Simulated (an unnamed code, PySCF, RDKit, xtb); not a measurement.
# Solving CH3BFLiO, step by step, part 2 of 2

Given the formula CH3BFLiO and nothing else, which arrangement of the atoms is the most stable in the gas at 298.15 K, and what are its properties?

xtb, the unnamed code and PySCF; isolated molecules. Earlier steps stand in the parts before.

## (12) Putting it together

Energies in kcal/mol from c686a; G adds the thermal terms to the CCSD(T)/def2-TZVP energy. The columns left of the relaxed level are at the tight-binding geometries.

| label | SMILES | spin | GFN2-xTB | HF/STO-3G | r2SCAN-D4/def2-SVP | PBE0-D3(BJ)/def2-SVP | HF/def2-TZVP | MP2/def2-TZVP | CCSD(T)/def2-TZVP | G | share at equilibrium | T1 |
| --- | --- | --- | --- | --- | --- | --- | --- | --- | --- | --- | --- | --- |
| c686a | [Li][O]B(C)F | singlet | 0.0 | 0.0 | 0.0 | 0.0 | 0.0 | 0.0 | 0.0 | 0.0 | 100.0 % | 0.013 |
| c611b | [F][B]12[CH2][Li]1[OH]2 ‡ | singlet | 42.9 | 42.1 | 29.6 | 29.2 | 34.3 | 30.8 | 30.5 | 31.5 | < 0.1 % | 0.012 |
| c480b | [CH2]1[O]2[Li]3[F][BH]132 ‡ | singlet | 22.5 | 33.2 | 47.4 | 44.8 | 55.4 | 48.9 | 48.0 | 49.2 | < 0.1 % | 0.011 |

‡ marks the bonded skeleton alone, with all bonds drawn single: no Lewis structure was assigned that passes a check against the bond lengths.

Lowest found: c686a, `[Li][O]B(C)F`, a singlet of point group Cs. Bond lengths: C1–B2 1.588 Å, B2–F3 1.366 Å, B2–O5 1.316 Å, Li4–O5 1.616 Å, C1–H6 1.103 Å, C1–H7 1.103 Å, C1–H8 1.099 Å. Angles: C1–B2–F3 114.7°, C1–B2–O5 125.9°, F3–B2–O5 119.4°, B2–O5–Li4 173.8°, B2–C1–H6 110.5°, B2–C1–H7 110.4°, B2–C1–H8 112.9°, H6–C1–H7 105.8°, H6–C1–H8 108.5°, H7–C1–H8 108.5°.

```xyz
8

C     0.4930   -0.4200    1.1969
B    -0.6167    0.7091    1.3196
F    -0.4526    1.7642    0.4677
Li   -2.9387    0.8431    3.0978
O    -1.6380    0.6999    2.1488
H     0.5239   -0.8210    0.1698
H     1.4946    0.0022    1.3851
H     0.3314   -1.2558    1.8925
```

## (13) Density, orbitals and dipole (PBE0/def2-TZVPD)

input.yaml reads:

```yaml
crystal:
  periodic: [false, false, false]
  atoms:
    - {symbol: C, position_ang: [0.493003, -0.420001, 1.196929]}
    - {symbol: B, position_ang: [-0.616661, 0.709054, 1.319602]}
    - {symbol: F, position_ang: [-0.452626, 1.764191, 0.467726]}
    - {symbol: Li, position_ang: [-2.938711, 0.843118, 3.097795]}
    - {symbol: O, position_ang: [-1.638015, 0.699948, 2.148770]}
    - {symbol: H, position_ang: [0.523897, -0.820983, 0.169783]}
    - {symbol: H, position_ang: [1.494627, 0.002154, 1.385128]}
    - {symbol: H, position_ang: [0.331374, -1.255751, 1.892476]}
basis:
  gaussian:
    orbitals: def2-TZVPD
magnetization:
  spin_polarized: false
  initial_magnetization: 0
hamiltonian:
  xc: {name: PBE0}
output:
  forces: true
  orbitals: {seedname: orbitals}
```

Run with:

```
dft run input.yaml --threads 2 --pin off --max-ram 4350MiB --events-out events.jsonl --progress --plain --runs-dir runs
```

The log of the run (excerpt; [...] marks lines left out):

```text
Warning: RAYON_NUM_THREADS=2 ignored (pool sized by the plan → 2); use --threads N
Functional definition: PBE0
  name "PBE0"
[...]
1038 factors; their error is unknown
[...]
mean field -6730.66400036 eV, -247.3473398052 hartree, gradient 3.0e-5 eV, S^2 0.000000; 0 other end points of the search recorded, 0 dependent functions left out
[...]
reference -6730.66404238 eV, -247.3473413494 hartree; 17, 17 occupied and 181, 181 virtual orbitals, 1038 factors
[...]
Atom 3 at    -2.938711     0.843118     3.097795 Å, force    -0.094079     0.019735     0.062405 eV/Å
Atom 4 at    -1.638015     0.699948     2.148770 Å, force     0.200729    -0.009221    -0.156796 eV/Å
Atom 5 at     0.523897    -0.820983     0.169783 Å, force     0.006251     0.078078     0.242013 eV/Å
Atom 6 at     1.494627     0.002154     1.385128 Å, force    -0.222339    -0.115649    -0.044353 eV/Å
Atom 7 at     0.331374    -1.255751     1.892476 Å, force     0.041851     0.208822    -0.175212 eV/Å
Dipole moment:    -1.163555    -0.098701     1.003874 e Å
```

Run time: 5.1 s. Hardware: 2 threads of Arm Neoverse V1, shared host.

## (14) Frequencies after a tight-binding relaxation (GFN2-xTB)

start.xyz reads:

```xyz
8
c686a
C      0.493003    -0.420001     1.196929
B     -0.616661     0.709054     1.319602
F     -0.452626     1.764191     0.467726
Li    -2.938711     0.843118     3.097795
O     -1.638015     0.699948     2.148770
H      0.523897    -0.820983     0.169783
H      1.494627     0.002154     1.385128
H      0.331374    -1.255751     1.892476
```

Run with:

```
xtb start.xyz --gfn 2 --ohess tight
```

The log of the run (excerpt; [...] marks lines left out):

```text
[...]
         ::                     SUMMARY                     ::
         :::::::::::::::::::::::::::::::::::::::::::::::::::::
         :: total energy             -14.115506061185 Eh    ::
         :: gradient norm              0.000064491326 Eh/a0 ::
         :: HOMO-LUMO gap              3.536132571487 eV    ::
         ::.................................................::
         :: SCC energy               -14.223558083320 Eh    ::
         :: -> isotropic ES            0.123332943493 Eh    ::
         :: -> anisotropic ES          0.005116256552 Eh    ::
         :: -> anisotropic XC         -0.001593243499 Eh    ::
         :: -> dispersion             -0.002923067436 Eh    ::
         :: repulsion energy           0.108052022136 Eh    ::
         :: add. restraining           0.000000000000 Eh    ::
         :: total charge               0.000000000000 e     ::
         :::::::::::::::::::::::::::::::::::::::::::::::::::::
[...]
          | TOTAL ENERGY              -14.115506061185 Eh   |
          | TOTAL ENTHALPY            -14.060966933787 Eh   |
          | TOTAL FREE ENERGY         -14.098112070873 Eh   |
          | GRADIENT NORM               0.000064583943 Eh/α |
[...]
```

## (15) Electronic excitations (TD-B3LYP/def2-SVPD)

An in-house driver calls PySCF's response routines at TD-B3LYP/def2-SVPD; it has no typed input.

The log of the run:

```text
coarse grid: 7280 points
cycle   1  E = -247.1112556482  dE =  3.088e-01  |g| = 1.038e+00  |ddm| = 3.573e+00
cycle   2  E = -244.8872424589  dE =  2.224e+00  |g| = 2.574e+00  |ddm| = 4.953e+00
cycle   3  E = -247.2664908035  dE = -2.379e+00  |g| = 5.316e-01  |ddm| = 4.764e+00
cycle   4  E = -247.3196089126  dE = -5.312e-02  |g| = 2.130e-01  |ddm| = 5.143e-01
cycle   5  E = -247.3279889494  dE = -8.380e-03  |g| = 8.120e-02  |ddm| = 2.542e-01
cycle   6  E = -247.3292092035  dE = -1.220e-03  |g| = 1.577e-02  |ddm| = 8.994e-02
cycle   7  E = -247.3292591071  dE = -4.990e-05  |g| = 6.641e-03  |ddm| = 2.297e-02
cycle   8  E = -247.3292697244  dE = -1.062e-05  |g| = 7.985e-04  |ddm| = 7.902e-03
cycle   9  E = -247.3292699026  dE = -1.782e-07  |g| = 1.648e-04  |ddm| = 1.406e-03
final grid: 72192 points
cycle  10  E = -247.3730979175  dE = -1.061e-04  |g| = 9.279e-03  |ddm| = 7.101e-02
cycle  11  E = -247.3730617696  dE =  3.615e-05  |g| = 1.662e-02  |ddm| = 1.757e-02
cycle  12  E = -247.3731144949  dE = -5.273e-05  |g| = 1.355e-03  |ddm| = 1.130e-02
cycle  13  E = -247.3731148037  dE = -3.088e-07  |g| = 5.635e-04  |ddm| = 1.630e-03
cycle  14  E = -247.3731148817  dE = -7.796e-08  |g| = 8.424e-05  |ddm| = 5.970e-04
cycle  15  E = -247.3731148825  dE = -8.820e-10  |g| = 5.318e-05  |ddm| = 1.014e-04
cycle  16  E = -247.3731148830  dE = -4.509e-10  |g| = 6.336e-06  |ddm| = 4.108e-05
converged SCF energy = -247.3731148830

Static polarisability (au): isotropic 39.303, principal 32.384 38.426 47.099

Singlet excitations
state   eV       nm        f      main configurations
  1   4.3042    288.1   0.01738   H->L 0.99
  2   5.3678    231.0   0.01519   H-1->L 0.99
  3   5.9693    207.7   0.00011   H->L+1 0.98
  4   6.0756    204.1   0.00034   H-2->L 0.92
  5   6.1453    201.8   0.03954   H->L+2 0.90
  6   6.4929    191.0   0.05106   H->L+3 0.99
  7   7.0665    175.5   0.00055   H-1->L+2 0.96
  8   7.1676    173.0   0.08613   H-1->L+1 0.94

Triplet excitations (Tamm-Dancoff, eV): 4.3069 5.3597 5.9128
```

The roots found:

| excited state | energy (eV) | strength |
| --- | --- | --- |
| 1 | 4.304 | 0.0174 |
| 2 | 5.368 | 0.0152 |
| 3 | 5.969 | 0.0001 |
| 4 | 6.076 | 0.0003 |
| 5 | 6.145 | 0.0395 |
| 6 | 6.493 | 0.0511 |
| 7 | 7.066 | 0.0006 |
| 8 | 7.168 | 0.0861 |

## (16) NMR shieldings (GIAO PBE0/pcSseg-1)

An in-house driver calls PySCF's response routines at GIAO PBE0/pcSseg-1; it has no typed input.

The log of the run:

```text
coarse grid: 7280 points
cycle   1  E = -246.9886960370  dE =  3.162e-01  |g| = 1.018e+00  |ddm| = 2.243e+00
cycle   2  E = -246.4469027185  dE =  5.418e-01  |g| = 1.885e+00  |ddm| = 1.593e+00
cycle   3  E = -247.1706704195  dE = -7.238e-01  |g| = 2.666e-01  |ddm| = 1.171e+00
cycle   4  E = -247.1824505310  dE = -1.178e-02  |g| = 9.953e-02  |ddm| = 1.855e-01
cycle   5  E = -247.1838131059  dE = -1.363e-03  |g| = 1.909e-02  |ddm| = 5.391e-02
cycle   6  E = -247.1838841054  dE = -7.100e-05  |g| = 5.349e-03  |ddm| = 1.479e-02
cycle   7  E = -247.1838901249  dE = -6.019e-06  |g| = 8.383e-04  |ddm| = 3.724e-03
final grid: 72192 points
cycle   8  E = -247.2240474759  dE = -8.544e-05  |g| = 1.395e-02  |ddm| = 2.264e-02
cycle   9  E = -247.2239813242  dE =  6.615e-05  |g| = 2.389e-02  |ddm| = 1.920e-02
cycle  10  E = -247.2240832710  dE = -1.019e-04  |g| = 1.502e-03  |ddm| = 1.216e-02
cycle  11  E = -247.2240837140  dE = -4.430e-07  |g| = 5.058e-04  |ddm| = 1.267e-03
cycle  12  E = -247.2240837682  dE = -5.417e-08  |g| = 1.343e-04  |ddm| = 3.535e-04
cycle  13  E = -247.2240837707  dE = -2.576e-09  |g| = 4.564e-05  |ddm| = 9.550e-05
cycle  14  E = -247.2240837710  dE = -3.156e-10  |g| = 8.370e-06  |ddm| = 2.698e-05
converged SCF energy = -247.2240837710

GIAO shielding tensors (ppm)
atom      isotropic    diamagn.    paramagn.     s11        s22        s33       span
  0 C      185.143     253.356     -68.213    176.013    183.023    196.392     20.378
  1 B       74.757     191.250    -116.493     40.063     82.890    101.319     61.256
  2 F      247.891     473.569    -225.679     83.281    309.735    350.657    267.377
  3 Li      89.676      98.309      -8.633     80.675     83.411    104.941     24.266
  4 O      146.775     390.384    -243.609    -15.911    220.707    235.529    251.440
  5 H       31.148      32.211      -1.063     27.643     28.869     36.931      9.289
  6 H       31.146      30.064       1.082     27.650     28.863     36.925      9.276
  7 H       31.576      30.099       1.476     27.611     29.808     37.307      9.696
```

Isotropic shieldings, averaged over atoms that the bond graph makes equivalent (absolute, not shifts):

| atoms | shielding (ppm) |
| --- | --- |
| C1 | 185.1 |
| B2 | 74.8 |
| F3 | 247.9 |
| Li4 | 89.7 |
| O5 | 146.8 |
| H6, H7, H8 | 31.29 |

## (17) The cation at the same geometry (PBE0/def2-TZVPD)

Changes to input.yaml since step 13:

```diff
@@ -12,11 +12,5 @@
 basis:
-  gaussian:
-    orbitals: def2-TZVPD
-magnetization:
-  spin_polarized: false
-  initial_magnetization: 0
-hamiltonian:
-  xc: {name: PBE0}
-output:
-  forces: true
-  orbitals: {seedname: orbitals}
+  gaussian: {orbitals: def2-TZVPD}
+total_charge: 1
+magnetization: {spin_polarized: true, initial_magnetization: 1}
+hamiltonian: {xc: {name: PBE0}}
```

Run with:

```
dft run input.yaml --threads 2 --pin off --max-ram 4350MiB --events-out events.jsonl --progress --plain --runs-dir runs
```

The log of the run (excerpt; [...] marks lines left out):

```text
Warning: RAYON_NUM_THREADS=2 ignored (pool sized by the plan → 2); use --threads N
[... 2 set-up lines as earlier in the session ...]
[...]
1038 factors; their error is unknown
[...]
mean field -6721.46175629 eV, -247.0091635732 hartree, gradient 3.1e-5 eV, S^2 0.756074; 2 other end points of the search recorded, 0 dependent functions left out
reference -6721.46179318 eV, -247.0091649288 hartree; 17, 16 occupied and 181, 182 virtual orbitals, 1038 factors
Total energy: -6721.46179318 eV, -247.0091649288 hartree
```

It took 9 s on 2 threads of Arm Neoverse V1, shared host.

Difference from the parent: 9.20 eV.

## (18) The anion at the same geometry (PBE0/def2-TZVPD)

input.yaml reads:

```yaml
crystal:
  periodic: [false, false, false]
  atoms:
    - symbol: C
      position_ang: [0.493003, -0.420001, 1.196929]
    - symbol: B
      position_ang: [-0.616661, 0.709054, 1.319602]
    - symbol: F
      position_ang: [-0.452626, 1.764191, 0.467726]
    - symbol: Li
      position_ang: [-2.938711, 0.843118, 3.097795]
    - symbol: O
      position_ang: [-1.638015, 0.699948, 2.148770]
    - symbol: H
      position_ang: [0.523897, -0.820983, 0.169783]
    - symbol: H
      position_ang: [1.494627, 0.002154, 1.385128]
    - symbol: H
      position_ang: [0.331374, -1.255751, 1.892476]
basis:
  gaussian: {orbitals: def2-TZVPD}
total_charge: -1
magnetization: {spin_polarized: true, initial_magnetization: 1}
hamiltonian: {xc: {name: PBE0}}
scf: {lower_state_search: "off"}
```

Run with:

```
dft run input.yaml --threads 2 --pin off --max-ram 4350MiB --events-out events.jsonl --progress --plain --runs-dir runs
```

The log of the run (excerpt; [...] marks lines left out):

```text
Warning: RAYON_NUM_THREADS=2 ignored (pool sized by the plan → 2); use --threads N
[... 2 set-up lines as earlier in the session ...]
[...]
1038 factors; their error is unknown
[...]
mean field -6731.21077986 eV, -247.3674335815 hartree, gradient 9.5e-6 eV, S^2 0.750079; 0 other end points of the search recorded, 0 dependent functions left out
reference -6731.21083974 eV, -247.3674357818 hartree; 18, 17 occupied and 180, 181 virtual orbitals, 1038 factors
Total energy: -6731.21083974 eV, -247.3674357818 hartree
Checks for a lower state left out: stability, starts, cluster_reference, orbital_swaps, neighbouring_geometries, increment
```

Run time: 4.8 s. Hardware: 2 threads of Arm Neoverse V1, shared host.

Parent less the species with the added electron: 0.55 eV.

## (19) The triplet at the same geometry (PBE0/def2-TZVPD)

input.yaml reads:

```yaml
crystal:
  periodic: [false, false, false]
  atoms:
    - {symbol: C, position_ang: [0.493003, -0.420001, 1.196929]}
    - {symbol: B, position_ang: [-0.616661, 0.709054, 1.319602]}
    - {symbol: F, position_ang: [-0.452626, 1.764191, 0.467726]}
    - {symbol: Li, position_ang: [-2.938711, 0.843118, 3.097795]}
    - {symbol: O, position_ang: [-1.638015, 0.699948, 2.148770]}
    - {symbol: H, position_ang: [0.523897, -0.820983, 0.169783]}
    - {symbol: H, position_ang: [1.494627, 0.002154, 1.385128]}
    - {symbol: H, position_ang: [0.331374, -1.255751, 1.892476]}
basis:
  gaussian:
    orbitals: def2-TZVPD
magnetization:
  spin_polarized: true
  initial_magnetization: 2
hamiltonian:
  xc: pbe0
```

Run with:

```
dft run input.yaml --threads 2 --pin off --max-ram 4350MiB --events-out events.jsonl --progress --plain --runs-dir runs
```

The log of the run (excerpt; [...] marks lines left out):

```text
Warning: RAYON_NUM_THREADS=2 ignored (pool sized by the plan → 2); use --threads N
[... 2 set-up lines as earlier in the session ...]
[...]
1038 factors; their error is unknown
[...]
mean field -6725.85398472 eV, -247.1705749909 hartree, gradient 5.8e-5 eV, S^2 2.004853; 2 other end points of the search recorded, 0 dependent functions left out
reference -6725.85403237 eV, -247.1705767419 hartree; 18, 16 occupied and 180, 182 virtual orbitals, 1038 factors
Total energy: -6725.85403237 eV, -247.1705767419 hartree
```

It took 9.6 s on 2 threads of Arm Neoverse V1, shared host.

It lies 4.81 eV above the singlet.

## (20) Stability of the closed-shell solution (PBE0/def2-SVP)

input.py reads:

```python
# [Li][O]B(C)F
from pyscf import gto, dft

mol = gto.M(
    atom=[
    ('C', (0.493003, -0.420001, 1.196929)),
    ('B', (-0.616661, 0.709054, 1.319602)),
    ('F', (-0.452626, 1.764191, 0.467726)),
    ('Li', (-2.938711, 0.843118, 3.097795)),
    ('O', (-1.638015, 0.699948, 2.148770)),
    ('H', (0.523897, -0.820983, 0.169783)),
    ('H', (1.494627, 0.002154, 1.385128)),
    ('H', (0.331374, -1.255751, 1.892476)),
],
    charge=0,
    max_memory=3100,
    verbose=3,
    basis='def2-svp',
)

mf = dft.RKS(mol, xc='pbe0')
mf = mf.density_fit(auxbasis='def2-universal-jkfit')
mf.max_cycle = 100
mf.grids.level = 3
mf.kernel()
if not mf.converged:
    mf = mf.newton().run(mf.mo_coeff, mf.mo_occ)

e_final = mf.e_tot
print('E = %.10f Eh' % e_final)
mo_i, mo_e, stable_i, stable_e = mf.stability(internal=True, external=True, return_status=True)
print('stable: internal', stable_i, 'external', stable_e)
```

Run with:

```
OMP_NUM_THREADS=2 python input.py
```

The log of the run:

```text
converged SCF energy = -247.060546737851
E = -247.0605467379 Eh
<class 'pyscf.df.df_jk.DFRKS'> wavefunction is stable in the internal stability analysis
<class 'pyscf.df.df_jk.DFRKS'> wavefunction is stable in the real -> complex stability analysis
<class 'pyscf.df.df_jk.DFRKS'> wavefunction is stable in the RHF/RKS -> UHF/UKS stability analysis
stable: internal True external True
```

## (21) What came out

This closing draws on all 2 parts.

| quantity | value |
| --- | --- |
| lowest structure found | [Li][O]B(C)F, singlet, Cs |
| next finalist | [F][B]12[CH2][Li]1[OH]2 ‡, singlet, 31.5 kcal/mol higher in G |
| share at equilibrium, among the finalists | 100.0 % |
| funnel | 35 starts, 27 minima at GFN2-xTB, 7 screening runs, 4 rescued, 3 relaxed, 3 ranked |
| harmonic wavenumbers, lowest and highest (PBE0-D3(BJ)/def2-SVP) | 72 and 3165 cm⁻¹ |
| rotational constants, same geometry | 0.3024, 0.1521, 0.1031 cm⁻¹ |
| dipole moment (PBE0/def2-TZVPD) | 7.40 D |
| HOMO energy (PBE0/def2-TZVPD) | -6.91 eV |
| LUMO energy (PBE0/def2-TZVPD) | -1.22 eV |
| HOMO–LUMO gap (PBE0/def2-TZVPD) | 5.69 eV |
| lowest excitation (TD-B3LYP/def2-SVPD) | 4.30 eV (f = 0.017) |
| strongest of the states computed, same level | 7.17 eV (f = 0.086) |
| lowest triplet excitation, same level, Tamm-Dancoff | 4.31 eV |
| vertical ionisation energy | 9.20 eV |
| vertical electron affinity | 0.55 eV |
| vertical triplet less singlet | +4.81 eV |

What this shows: `[Li][O]B(C)F` comes out lowest. The margin of 31.5 kcal/mol over the next finalist is beyond the usual error of the last level; it says nothing of structures that weren't ranked. GFN2-xTB, HF/STO-3G, r2SCAN-D4/def2-SVP, PBE0-D3(BJ)/def2-SVP, HF/def2-TZVP and MP2/def2-TZVP already put its bonding pattern lowest among the structures in one piece. Lowest found is not proven lowest: the search is finite, and each finalist counts with one conformer. Patterns outside the rules of the enumeration were met only by chance. Bonds to the alkali or alkaline-earth atom are largely ionic, and its place along soft bends is ill-defined.

‡ marks the bonded skeleton alone, with all bonds drawn single: no Lewis structure was assigned that passes a check against the bond lengths.
